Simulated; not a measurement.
# NaCu2: one candidate structure, part 2 of 3

Where does NaCu2 go from the start given, AlB2 type (P6/mmm, No. 191)?

DFT r2SCAN, scalar-relativistic, plane waves, PAW. The steps go on from the part before.

## (3) A loose first relaxation

File input.yaml:

```yaml
crystal:
  lattice:
    - [3.5933933146, 0.0, 0.0]
    - [-1.7966966573, 3.1119698963, 0.0]
    - [0.0, 0.0, 3.8799097251]
  atoms:
    - { symbol: Na, position: [0.0, 0.0, 0.0] }
    - { symbol: Cu, position: [0.3333333333, 0.6666666667, 0.5] }
    - { symbol: Cu, position: [0.6666666667, 0.3333333333, 0.5] }
basis:
  ecutwfc: 500
kpoints:
  mp_grid: { grid: [6, 6, 4] }
hamiltonian:
  xc: r2scan
scf:
  occupations: { method: gaussian, width: 0.1 }
  lower_state_search: "off"
output:
  forces: true
  stress: true
  eigenvalues: true
relax:
  adjacent_minimum: "off"
  f_tol: 0.04
  max_steps: 70
  cell: { stress_tol: 0.4 }
```

Launch:

```sh
$ dft run input.yaml --threads 1 --pin off --max-ram 2560MiB --backend cpu --events-out ev --progress --plain --runs-dir out
```

The program printed:

```text
Warning: RAYON_NUM_THREADS=1 ignored (pool sized by the plan → 1); use --threads N
Engine: dft, aarch64-unknown-linux-gnu
Pseudopotentials: kind: paw
Pseudopotential: Na, paw, valence charge 9, recommended cutoff 500 eV (meta_gga), Na.paw
Pseudopotential: Cu, paw, valence charge 19, recommended cutoff 500 eV (meta_gga), Cu.paw
Functional definition: r2SCAN
  parameter k0 = 0.174
  parameter k1 = 0.065
  parameter a1 = 4.9479
  exchange = r2scan_x(k0 = k0, k1 = k1, a1 = a1)
  correlation = r2scan_c
Crystal: 3 atoms, lattice volume = 43.387 Å³
Basis set: ecut = 500 eV, 1131 PW (Γ), exchange–correlation on 108×108×120 points (64 copies of the dense FFT grid, shifted against one another)
Bands: 29, of which v1, the nominal top of the filled ones, is band 24 counted from 1 (23 counted from 0)
Symmetry: 24 space group operations
Space group: P6/mmm (ITA 191), of the structure as read, at distance tolerance 3.5e-5 Å
k-points: 21 of 144
Non-local potential: Na, projectors of the file, l = 0: 3, l = 1: 2, l = 2: 1
Non-local potential: Cu, projectors of the file, l = 0: 3, l = 1: 2, l = 2: 3, l = 3: 1
PAW form: soft (Blöchl's): semilocal exchange-correlation on the pseudo side does not see the compensation charge
PAW frozen core: Na, regenerated for the run's functional (the file was generated under x = pbe(κ = 0.804, μ = 0.2195149727645171), c = pbe(β = 0.06672455060314922))
PAW frozen core: Cu, regenerated for the run's functional (the file was generated under x = pbe(κ = 0.804, μ = 0.2195149727645171), c = pbe(β = 0.06672455060314922))
PAW one-centre angular grid: Na, 302 points (default); XC on 339 of its mesh's 2595 points in the sphere
PAW one-centre angular grid: Cu, 590 points (default); XC on 160 Gauss nodes
Initial density: superposition of atomic densities (neutral atoms: chi_scale 0, normalization atom), corrected by the library's trained network
Initial wavefunctions: pseudopotential atomic-orbital guess
Functional: x = r2scan, c = r2scan; τ floored in thin density (d = 2e-4 eV/Å³)
SCF iter   1: F=-14748.695970 eV  HF=-14748.866390 eV  |F-HF|=1.70e-1  |Δ(HF+E_count)|=         —  Δρ=2.83e-2  dr2=2.19e-1  dr2_τ=6.80e-3  ethr=1.77e-3  ⟨swp⟩=5.7  Hψ=2335  notcnv=0
preconditioner: auto → LDOS  [insulator: Δε(μ)=0.293 eV  Ē_g=14.653 eV  σ=0.100 eV  W_gap=0.60  n_scr=20 (ndim 8)  ℏωp=30.4 eV  f_vac=0.024  D(μ)=2.18/eV (n_scr^D=20)  ε∞_Penn≈5.3  β→1.0]
SCF iter   2: F=-14748.427571 eV  HF=-14748.946533 eV  |F-HF|=5.19e-1  |Δ(HF+E_count)|=   8.01e-2  Δρ=4.36e-2  dr2=4.13e-1  dr2_τ=2.92e-3  ethr=4.65e-4  ⟨swp⟩=2.6  Hψ=1441  notcnv=0  defer=24  recentre
preconditioner: auto → Kerker (q_TF=auto, 2.765 Å⁻¹)  [metal: Δε(μ)=0.011 eV  Ē_g=14.194 eV  σ=0.100 eV  W_gap=0.06  n_scr=20 (ndim 8)  ℏωp=30.4 eV  f_vac=0.000  D(μ)=2.08/eV (n_scr^D=20)  β→0.5]
SCF iter   3: F=-14748.837200 eV  HF=-14748.856130 eV  |F-HF|=1.89e-2  |Δ(HF+E_count)|=   9.04e-2  Δρ=7.55e-3  dr2=2.87e-2  dr2_τ=1.63e-4  ethr=4.65e-4  ⟨swp⟩=2.9  Hψ=1262  notcnv=0  defer=24
SCF iter   4: F=-14748.851341 eV  HF=-14748.852512 eV  |F-HF|=1.17e-3  |Δ(HF+E_count)|=   3.62e-3  Δρ=2.50e-3  dr2=3.83e-3  dr2_τ=6.33e-5  ethr=6.10e-5  ⟨swp⟩=1.3  Hψ=872  notcnv=0  defer=24
SCF iter   5: F=-14748.851986 eV  HF=-14748.852362 eV  |F-HF|=3.77e-4  |Δ(HF+E_count)|=   1.49e-4  Δρ=1.18e-3  dr2=1.12e-3  dr2_τ=1.03e-5  ethr=8.14e-6  ⟨swp⟩=2.5  Hψ=916  notcnv=0  defer=24
SCF iter   6: F=-14748.852238 eV  HF=-14748.852261 eV  |F-HF|=2.28e-5  |Δ(HF+E_count)|=   1.02e-4  Δρ=3.49e-4  dr2=7.35e-5  dr2_τ=9.11e-7  ethr=2.39e-6  ⟨swp⟩=2.0  Hψ=943  notcnv=0  defer=24
SCF iter   7: F=-14748.852241 eV  HF=-14748.852241 eV  |F-HF|=5.09e-7  |Δ(HF+E_count)|=   1.96e-5  Δρ=1.08e-4  dr2=5.93e-6  dr2_τ=5.01e-8  ethr=1.56e-7  ⟨swp⟩=2.0  Hψ=799  notcnv=0  defer=24
SCF iter   8: F=-14748.852242 eV  HF=-14748.852243 eV  |F-HF|=5.73e-7  |Δ(HF+E_count)|=   1.73e-6  Δρ=5.40e-5  dr2=1.58e-6  dr2_τ=8.98e-9  ethr=1.26e-8  ⟨swp⟩=2.1  Hψ=821  notcnv=0  defer=24
SCF iter   9: F=-14748.852243 eV  HF=-14748.852243 eV  |F-HF|=1.75e-8  |Δ(HF+E_count)|=   8.93e-8  Δρ=8.45e-6  dr2=5.23e-8  dr2_τ=3.91e-10  ethr=2.13e-10  ⟨swp⟩=7.0  Hψ=2590  notcnv=0
SCF 1 converged in 9 iterations: F = -14748.852243 eV  dr2 = 5.23e-8
relax step   1: F+E_penalty+E_count = -14748.85224296 eV  Δ(F+E_penalty+E_count) = +0.000e0 eV  max|allowed force component| = 2.220e-16 eV/Å  Δτ_max = 0.0000 Å  P = +26.605 GPa  Ω = 43.387 Å³  (9 SCF iters, dr2 threshold 1.00e-7 eV, accepted)
Crystal: 3 atoms, lattice volume = 48.506 Å³
Basis set: ecut = 500 eV, 1203 PW (Γ), exchange–correlation on 108×108×120 points (64 copies of the dense FFT grid, shifted against one another)
Initial density: handed on by an earlier stage of this run
Initial wavefunctions: those handed on with the density
iter 1 solved again at ethr=1.27e-3 eV; its pass at ethr=3.10e-3 eV (dr2=5.97e-1 eV) is discarded
SCF iter   1: F=-14749.045337 eV  HF=-14749.185068 eV  |F-HF|=1.40e-1  |Δ(HF+E_count)|=         —  Δρ=4.22e-2  dr2=5.96e-1  dr2_τ=3.46e-1  ethr=1.27e-3  ⟨swp⟩=1.0  Hψ=3549  notcnv=0
preconditioner: auto → LDOS  [insulator: Δε(μ)=0.115 eV  Ē_g=13.850 eV  σ=0.100 eV  W_gap=0.52  n_scr=20 (ndim 8)  ℏωp=28.7 eV  f_vac=0.064  D(μ)=1.42/eV (n_scr^D=8)  ε∞_Penn≈5.3  β→1.0]
SCF iter   2: F=-14745.281346 eV  HF=-14750.339903 eV  |F-HF|=5.06e0  |Δ(HF+E_count)|=    1.15e0  Δρ=1.30e-1  dr2=4.66e0  dr2_τ=1.71e-2  ethr=1.27e-3  ⟨swp⟩=3.0  Hψ=1555  notcnv=0  recentre
preconditioner: auto → Kerker (q_TF=auto, 2.714 Å⁻¹)  [metal: Δε(μ)=0.084 eV  Ē_g=13.049 eV  σ=0.100 eV  W_gap=0.39  n_scr=20 (ndim 8)  ℏωp=28.7 eV  f_vac=0.003  D(μ)=2.23/eV (n_scr^D=20)  β→0.5]
SCF iter   3: F=-14749.542648 eV  HF=-14749.552785 eV  |F-HF|=1.01e-2  |Δ(HF+E_count)|=   7.87e-1  Δρ=4.98e-3  dr2=1.71e-2  dr2_τ=1.76e-4  ethr=1.27e-3  ⟨swp⟩=3.0  Hψ=1495  notcnv=0  defer=22
SCF iter   4: F=-14749.540465 eV  HF=-14749.550064 eV  |F-HF|=9.60e-3  |Δ(HF+E_count)|=   2.72e-3  Δρ=3.38e-3  dr2=1.34e-2  dr2_τ=5.47e-5  ethr=3.65e-5  ⟨swp⟩=2.0  Hψ=1114  notcnv=0  defer=22
SCF iter   5: F=-14749.545928 eV  HF=-14749.550300 eV  |F-HF|=4.37e-3  |Δ(HF+E_count)|=   2.36e-4  Δρ=4.88e-3  dr2=6.84e-3  dr2_τ=2.32e-5  ethr=2.85e-5  ⟨swp⟩=2.0  Hψ=920  notcnv=0  defer=22
SCF iter   6: F=-14749.547342 eV  HF=-14749.549273 eV  |F-HF|=1.93e-3  |Δ(HF+E_count)|=   1.03e-3  Δρ=2.89e-3  dr2=2.46e-3  dr2_τ=8.06e-6  ethr=1.46e-5  ⟨swp⟩=2.1  Hψ=904  notcnv=0  defer=22
SCF iter   7: F=-14749.548623 eV  HF=-14749.548774 eV  |F-HF|=1.51e-4  |Δ(HF+E_count)|=   4.99e-4  Δρ=5.56e-4  dr2=3.17e-4  dr2_τ=3.11e-7  ethr=5.24e-6  ⟨swp⟩=2.0  Hψ=892  notcnv=0  defer=22
SCF iter   8: F=-14749.548653 eV  HF=-14749.548730 eV  |F-HF|=7.72e-5  |Δ(HF+E_count)|=   4.42e-5  Δρ=5.69e-4  dr2=1.34e-4  dr2_τ=2.31e-7  ethr=6.76e-7  ⟨swp⟩=1.6  Hψ=690  notcnv=0  defer=22
SCF iter   9: F=-14749.548675 eV  HF=-14749.548726 eV  |F-HF|=5.11e-5  |Δ(HF+E_count)|=   3.66e-6  Δρ=4.74e-4  dr2=6.74e-5  dr2_τ=2.03e-7  ethr=2.84e-7  ⟨swp⟩=1.0  Hψ=588  notcnv=0  defer=22
SCF iter  10: F=-14749.548710 eV  HF=-14749.548712 eV  |F-HF|=2.42e-6  |Δ(HF+E_count)|=   1.40e-5  Δρ=1.09e-4  dr2=3.43e-6  dr2_τ=1.33e-8  ethr=1.43e-7  ⟨swp⟩=2.0  Hψ=817  notcnv=0  defer=22
SCF iter  11: F=-14749.548712 eV  HF=-14749.548712 eV  |F-HF|=2.22e-8  |Δ(HF+E_count)|=   5.12e-7  Δρ=7.03e-6  dr2=2.21e-8  dr2_τ=5.20e-10  ethr=6.38e-10  ⟨swp⟩=7.4  Hψ=3111  notcnv=0
SCF 2 converged in 11 iterations: F = -14749.548712 eV  dr2 = 2.21e-8
relax step   2: F+E_penalty+E_count = -14749.54871177 eV  Δ(F+E_penalty+E_count) = -6.965e-1 eV  max|allowed force component| = 1.049e-16 eV/Å  Δτ_max = 0.0000 Å  P = +11.595 GPa  Ω = 48.506 Å³  energy of the carried Pulay correction = -2.082e-3 eV  (11 SCF iters, dr2 threshold 3.00e-7 eV, accepted)
Crystal: 3 atoms, lattice volume = 52.465 Å³
Basis set: ecut = 500 eV, 1317 PW (Γ), exchange–correlation on 108×108×120 points (64 copies of the dense FFT grid, shifted against one another)
iter 1 solved again at ethr=7.28e-4 eV; its pass at ethr=3.10e-3 eV (dr2=3.42e-1 eV) is discarded
SCF iter   1: F=-14749.558893 eV  HF=-14749.597214 eV  |F-HF|=3.83e-2  |Δ(HF+E_count)|=         —  Δρ=3.12e-2  dr2=3.40e-1  dr2_τ=2.28e-1  ethr=7.28e-4  ⟨swp⟩=1.1  Hψ=3677  notcnv=0
preconditioner: auto → Resta (q_TF=auto, 2.679 Å⁻¹)  ε∞=5.3  [insulator: Δε(μ)=0.283 eV  Ē_g=13.272 eV  σ=0.100 eV  W_gap=0.84  n_scr=20 (ndim 8)  ℏωp=27.6 eV  f_vac=0.073  D(μ)=0.35/eV (n_scr^D=0)  ε∞_Penn≈5.3]
SCF iter   2: F=-14749.518416 eV  HF=-14749.907187 eV  |F-HF|=3.89e-1  |Δ(HF+E_count)|=   3.10e-1  Δρ=3.29e-2  dr2=2.83e-1  dr2_τ=2.93e-3  ethr=7.24e-4  ⟨swp⟩=3.0  Hψ=1366  notcnv=0
preconditioner: auto → LDOS  [insulator: Δε(μ)=0.290 eV  Ē_g=12.995 eV  σ=0.100 eV  W_gap=0.89  n_scr=20 (ndim 8)  ℏωp=27.6 eV  f_vac=0.068  D(μ)=1.05/eV (n_scr^D=8)  ε∞_Penn≈5.5  β→1.0]
SCF iter   3: F=-14749.833266 eV  HF=-14749.838279 eV  |F-HF|=5.01e-3  |Δ(HF+E_count)|=   6.89e-2  Δρ=5.38e-3  dr2=5.39e-3  dr2_τ=2.03e-4  ethr=6.03e-4  ⟨swp⟩=2.0  Hψ=1179  notcnv=0  defer=23
SCF iter   4: F=-14749.838885 eV  HF=-14749.838523 eV  |F-HF|=3.62e-4  |Δ(HF+E_count)|=   2.43e-4  Δρ=1.67e-3  dr2=6.84e-4  dr2_τ=1.04e-5  ethr=1.15e-5  ⟨swp⟩=2.0  Hψ=1213  notcnv=0  defer=23
SCF iter   5: F=-14749.838701 eV  HF=-14749.839060 eV  |F-HF|=3.59e-4  |Δ(HF+E_count)|=   5.38e-4  Δρ=1.48e-3  dr2=5.64e-4  dr2_τ=1.87e-6  ethr=1.45e-6  ⟨swp⟩=2.2  Hψ=915  notcnv=0  defer=23
SCF iter   6: F=-14749.839038 eV  HF=-14749.839043 eV  |F-HF|=4.96e-6  |Δ(HF+E_count)|=   1.70e-5  Δρ=1.76e-4  dr2=1.50e-5  dr2_τ=8.43e-8  ethr=1.20e-6  ⟨swp⟩=2.0  Hψ=900  notcnv=0  defer=23
SCF iter   7: F=-14749.839033 eV  HF=-14749.839036 eV  |F-HF|=2.85e-6  |Δ(HF+E_count)|=   7.33e-6  Δρ=9.16e-5  dr2=4.27e-6  dr2_τ=9.59e-9  ethr=3.18e-8  ⟨swp⟩=2.0  Hψ=1058  notcnv=0  defer=23
SCF iter   8: F=-14749.839035 eV  HF=-14749.839036 eV  |F-HF|=3.26e-7  |Δ(HF+E_count)|=   4.23e-7  Δρ=3.55e-5  dr2=3.57e-7  dr2_τ=8.74e-10  ethr=9.08e-9  ⟨swp⟩=2.1  Hψ=859  notcnv=0  defer=23
SCF iter   9: F=-14749.839035 eV  HF=-14749.839035 eV  |F-HF|=3.27e-11  |Δ(HF+E_count)|=   6.45e-8  Δρ=2.06e-6  dr2=2.61e-9  dr2_τ=1.60e-11  ethr=6.38e-10  ⟨swp⟩=8.0  Hψ=2606  notcnv=0
SCF 3 converged in 9 iterations: F = -14749.839035 eV  dr2 = 2.61e-9
relax step   3: F+E_penalty+E_count = -14749.83903549 eV  Δ(F+E_penalty+E_count) = -2.903e-1 eV  max|allowed force component| = 7.093e-17 eV/Å  Δτ_max = 0.0000 Å  P = +3.387 GPa  Ω = 52.465 Å³  energy of the carried Pulay correction = -3.522e-3 eV  (9 SCF iters, dr2 threshold 3.00e-7 eV, accepted)
[... 15 lines left out ...]
relax step   4: F+E_penalty+E_count = -14749.88804019 eV  Δ(F+E_penalty+E_count) = -4.900e-2 eV  max|allowed force component| = 5.551e-17 eV/Å  Δτ_max = 0.0000 Å  P = -0.883 GPa  Ω = 55.194 Å³  energy of the carried Pulay correction = -4.437e-3 eV  (10 SCF iters, dr2 threshold 3.00e-7 eV, accepted)
[... 13 lines left out ...]
relax step   5: F+E_penalty+E_count = -14749.89098178 eV  Δ(F+E_penalty+E_count) = -2.942e-3 eV  max|allowed force component| = 1.480e-16 eV/Å  Δτ_max = 0.0000 Å  P = -0.300 GPa  Ω = 54.467 Å³  energy of the carried Pulay correction = -4.191e-3 eV  (9 SCF iters, dr2 threshold 3.00e-7 eV, accepted)
[... 11 lines left out ...]
relax step   6: F+E_penalty+E_count = -14749.89199067 eV  Δ(F+E_penalty+E_count) = -1.009e-3 eV  max|allowed force component| = 1.110e-16 eV/Å  Δτ_max = 0.0000 Å  P = +0.024 GPa  Ω = 53.903 Å³  energy of the carried Pulay correction = -3.994e-3 eV  (7 SCF iters, dr2 threshold 3.00e-7 eV, accepted)
Basis set: ecut = 500 eV, 1387 PW (Γ), exchange–correlation on 120×120×120 points (64 copies of the dense FFT grid, shifted against one another)
Initial wavefunctions: pseudopotential atomic-orbital guess (no wavefunctions were taken with the density)
iter 1 solved again at ethr=1.65e-7 eV; its pass at ethr=3.10e-3 eV (dr2=7.75e-5 eV) is discarded
SCF iter   1: F=-14749.899473 eV  HF=-14749.892201 eV  |F-HF|=7.27e-3  |Δ(HF+E_count)|=         —  Δρ=1.37e-3  dr2=6.11e-5  dr2_τ=1.16e-4  ethr=1.65e-7  ⟨swp⟩=3.1  Hψ=4029  notcnv=0
preconditioner: auto → Kerker (q_TF=auto, 2.667 Å⁻¹)  [metal: Δε(μ)=0.086 eV  Ē_g=12.900 eV  σ=0.100 eV  W_gap=0.41  n_scr=20 (ndim 8)  ℏωp=27.2 eV  f_vac=0.022  D(μ)=0.57/eV (n_scr^D=0)]
SCF iter   2: F=-14749.899418 eV  HF=-14749.897442 eV  |F-HF|=1.98e-3  |Δ(HF+E_count)|=   5.24e-3  Δρ=1.08e-3  dr2=2.49e-4  dr2_τ=1.35e-4  ethr=1.30e-7  ⟨swp⟩=2.0  Hψ=1190  notcnv=0
SCF iter   3: F=-14749.899439 eV  HF=-14749.899303 eV  |F-HF|=1.36e-4  |Δ(HF+E_count)|=   1.86e-3  Δρ=5.45e-4  dr2=5.42e-5  dr2_τ=1.96e-5  ethr=1.30e-7  ⟨swp⟩=2.0  Hψ=1190  notcnv=0
SCF iter   4: F=-14749.899546 eV  HF=-14749.899539 eV  |F-HF|=6.30e-6  |Δ(HF+E_count)|=   2.36e-4  Δρ=5.80e-5  dr2=4.65e-7  dr2_τ=2.90e-7  ethr=1.15e-7  ⟨swp⟩=2.0  Hψ=1117  notcnv=0
SCF iter   5: F=-14749.899543 eV  HF=-14749.899541 eV  |F-HF|=2.34e-6  |Δ(HF+E_count)|=   1.09e-6  Δρ=5.21e-5  dr2=4.60e-7  dr2_τ=1.65e-7  ethr=9.89e-10  ⟨swp⟩=2.0  Hψ=1106  notcnv=0
SCF iter   6: F=-14749.899543 eV  HF=-14749.899542 eV  |F-HF|=1.11e-6  |Δ(HF+E_count)|=   1.40e-6  Δρ=2.07e-5  dr2=5.53e-8  dr2_τ=7.44e-8  ethr=9.79e-10  ⟨swp⟩=2.0  Hψ=853  notcnv=0
SCF iter   7: F=-14749.899543 eV  HF=-14749.899543 eV  |F-HF|=3.04e-10  |Δ(HF+E_count)|=   1.13e-6  Δρ=3.39e-6  dr2=9.18e-9  dr2_τ=9.26e-11  ethr=1.18e-10  ⟨swp⟩=2.0  Hψ=916  notcnv=0
SCF iter   8: F=-14749.899543 eV  HF=-14749.899543 eV  |F-HF|=2.93e-10  |Δ(HF+E_count)|=   2.53e-9  Δρ=1.48e-6  dr2=2.28e-9  dr2_τ=2.04e-11  ethr=1.95e-11  ⟨swp⟩=2.4  Hψ=832  notcnv=0
SCF iter   9: F=-14749.899543 eV  HF=-14749.899543 eV  |F-HF|=4.18e-11  |Δ(HF+E_count)|=  1.64e-11  Δρ=6.16e-7  dr2=2.22e-10  dr2_τ=5.37e-12  ethr=4.09e-12  ⟨swp⟩=4.0  Hψ=1871  notcnv=0
SCF 7 converged in 9 iterations: F = -14749.899543 eV  dr2 = 2.22e-10
relax step   7: F+E_penalty+E_count = -14749.89954306 eV  Δ(F+E_penalty+E_count) = -7.552e-3 eV  max|allowed force component| = 7.093e-17 eV/Å  Δτ_max = 0.0000 Å  P = +0.054 GPa  Ω = 53.903 Å³  stress off target by 1.25e-1 GPa  SCF on the basis re-selected at this cell (its energy is not comparable with the rows above)  (9 SCF iters)
basis re-selected at this cell: Δ(F+E_penalty+E_count) = -7.552e-3 eV, ΔP = +0.030 GPa vs the last step (what re-selecting the basis moved, of the pressure what is left beyond the Pulay correction that the steps carried, after the strain that the cell walked since its last selection, with what the two solves' SCF thresholds leave and, on support functions, any second-order correction that the steps lacked; it is no measure of the basis error at this ecutwfc). The dense FFT grid was sized anew with the basis: this SCF ran on 30×30×30 points, the steps before it on 27×27×30, so part of this shift can come from that change (see relax.cell in the input reference). This SCF's stress stands 1.25e-1 GPa from its target on what of the cell is left free (relax.cell.stress_tol is 4.00e-1 GPa) and its largest allowed force component is 7.09e-17 eV/Å (relax.f_tol is 4.00e-2 eV/Å): within both
SCF converged after 9 iterations
Free energy (F): -14749.899543 eV
Harris-Foulkes:  -14749.899543 eV  (|F-HF|=4.18e-11)
Internal energy: -14749.896680 eV  (E = F + TS)
E sigma→0 (E₀):  -14749.898111 eV
Entropy (-TS):   -0.002863 eV (-0.954 meV/atom)
Fermi energy:    7.896121 eV
--- Per-component energies (eV) ---
  E_band       = -1263.489587
  E_kinetic    = 721.559374
  E_local      = -11834.572599  (includes V_loc(G=0)·N_el)
  E_nonlocal   = 912.284771
  E_hartree    = 5130.667671
  E_xc         = -201.314664
  E_vxc        = -300.789109  (∫ρ·V_xc dr)
  E_paw        = -3629.998613  (= ΣΔE_a)
  E_vpaw       = -1046.431654  (= ΣTr[D̂ρ^β])
  E_aug_tail   = 0.000289  (compensation charges beyond the density's cutoff)
  E_vtau       = 23.123972  (kinetic-family band-sum trace: ∫τ·v_τ [+ j·A + Jᵃ·Aᵃ] dr)
  E_ewald      = -5847.894427
  E_core_change = -0.628483  (= ΣΔE_core)
  E_smearing   = -0.002863  (= −TS)
  E_closure    = 0.000000  (closes the sum)
  Σ components = -14749.899543   (vs F -14749.899543, Δ=0.00e0)
--- Forces (eV/Å), atoms counted from 1 ---
  atom   1  Na     0.00000000     0.00000000     0.00000000
  atom   2  Cu     0.00000000     0.00000000     0.00000000
  atom   3  Cu    -0.00000000    -0.00000000     0.00000000
  max |Σ_I F_I| component: 9.25e-18 eV/Å
--- Stress (GPa, compression-positive) ---
        0.125110       0.000000       0.000000
        0.000000       0.125110       0.000000
        0.000000       0.000000      -0.087521
  P = ⅓ Tr σ = 0.0542 GPa (0.542 kbar)
--- Band table (eV; the first three rows and the last of 21) ---
  k-point 0: bands = ["-107.9931", "-107.9710", "-63.9086", "-63.9086", "-63.8088", "-63.8088", "-63.7405", "-63.7199", "-46.0087", "-16.4402", "-16.4402", "-16.4189", "1.5275", "4.8896", "5.1726", "5.1726", "5.2842", "5.2842", "5.3269", "5.3269", "6.0094", "6.1360", "6.1360", "12.3300", "13.2835", "13.2835", "15.5845", "16.0296", "16.1516"]
  k-point 1: bands = ["-107.9931", "-107.9710", "-63.9086", "-63.9086", "-63.8088", "-63.8088", "-63.7407", "-63.7200", "-46.0084", "-16.4391", "-16.4391", "-16.4308", "2.0653", "5.0427", "5.1604", "5.1604", "5.2331", "5.2331", "5.3380", "5.3380", "6.1120", "6.1120", "6.1345", "9.0750", "13.9269", "13.9269", "16.4163", "16.5989", "16.5989"]
  k-point 2: bands = ["-107.9931", "-107.9710", "-63.9086", "-63.9086", "-63.8088", "-63.8088", "-63.7408", "-63.7201", "-46.0081", "-16.4426", "-16.4379", "-16.4379", "2.7959", "5.1258", "5.1258", "5.2072", "5.2072", "5.3496", "5.3496", "5.9195", "6.0875", "6.0875", "6.2176", "6.2642", "14.8837", "14.8837", "17.2394", "17.3270", "17.3270"]
  k-point 20: bands = ["-107.9821", "-107.9821", "-63.9189", "-63.8588", "-63.8588", "-63.7986", "-63.7305", "-63.7305", "-46.0077", "-16.4467", "-16.4467", "-16.4390", "4.3234", "4.7353", "4.7413", "4.7413", "5.3354", "5.3354", "6.0759", "6.0759", "6.3168", "6.7540", "7.6792", "7.6792", "8.6168", "10.2969", "10.2969", "14.2096", "21.4052"]
--- Relaxed structure (6 steps of the walk, 6 accepted, 1 SCFs on fresh bases) ---
  F+E_penalty+E_count = -14749.89954306 eV   max|allowed force component| = 7.093e-17 eV/Å   (the final SCF, on the basis selected at the relaxed cell)
  cell:  # Å, volume = 53.9030 Å³
    - [4.077748943781774, 0.0, 0.0]
    - [-2.038874471890887, 3.531434175570179, 0.0]
    - [0.0, 0.0, 3.743184543179734]
  atoms:
    - { symbol: Na, position: [1.282496575334479e-34, -4.125853845175683e-35, 0.0] }
    - { symbol: Cu, position: [0.33333333333333326, 0.6666666666666665, 0.4999999999999999] }
    - { symbol: Cu, position: [0.6666666666666665, 0.33333333333333326, 0.4999999999999999] }
```

Wall time 44 s (1 thread of Arm Neoverse V1, shared host); peak memory 0.45 GiB.

The steps of the relaxation:

```
step  energy from step 1 (eV/cell)  largest force component (eV/Å)  pressure (GPa)  volume (Å³)
   1                        0.0000                          0.0000           26.60        43.39
   2                       -0.6965                          0.0000           11.60        48.51
   3                       -0.9868                          0.0000            3.39        52.46
   4                       -1.0358                          0.0000           -0.88        55.19
   5                       -1.0387                          0.0000           -0.30        54.47
   6                       -1.0397                          0.0000            0.02        53.90
   7                       -1.0473                          0.0000            0.05        53.90
```

Step 1 is the start. Step 7 repeats the geometry before it on a plane-wave basis chosen anew for that cell, so its energy need not be comparable with the rows above.

|  | before | after | change |
| --- | --- | --- | --- |
| a (Å) | 3.593 | 4.078 | +13.5 % |
| b (Å) | 3.593 | 4.078 | +13.5 % |
| c (Å) | 3.880 | 3.743 | -3.5 % |
| volume (Å³/atom) | 14.46 | 17.97 | +24.2 % |
| shortest distance (Å) | 2.075 | 2.354 | +13.5 % |
| space group (0.01 Å) | P6/mmm | P6/mmm | same |

The run keeps the 24 symmetry operations of the start, so it could not have lowered the symmetry.

[end of part 2 of 3]
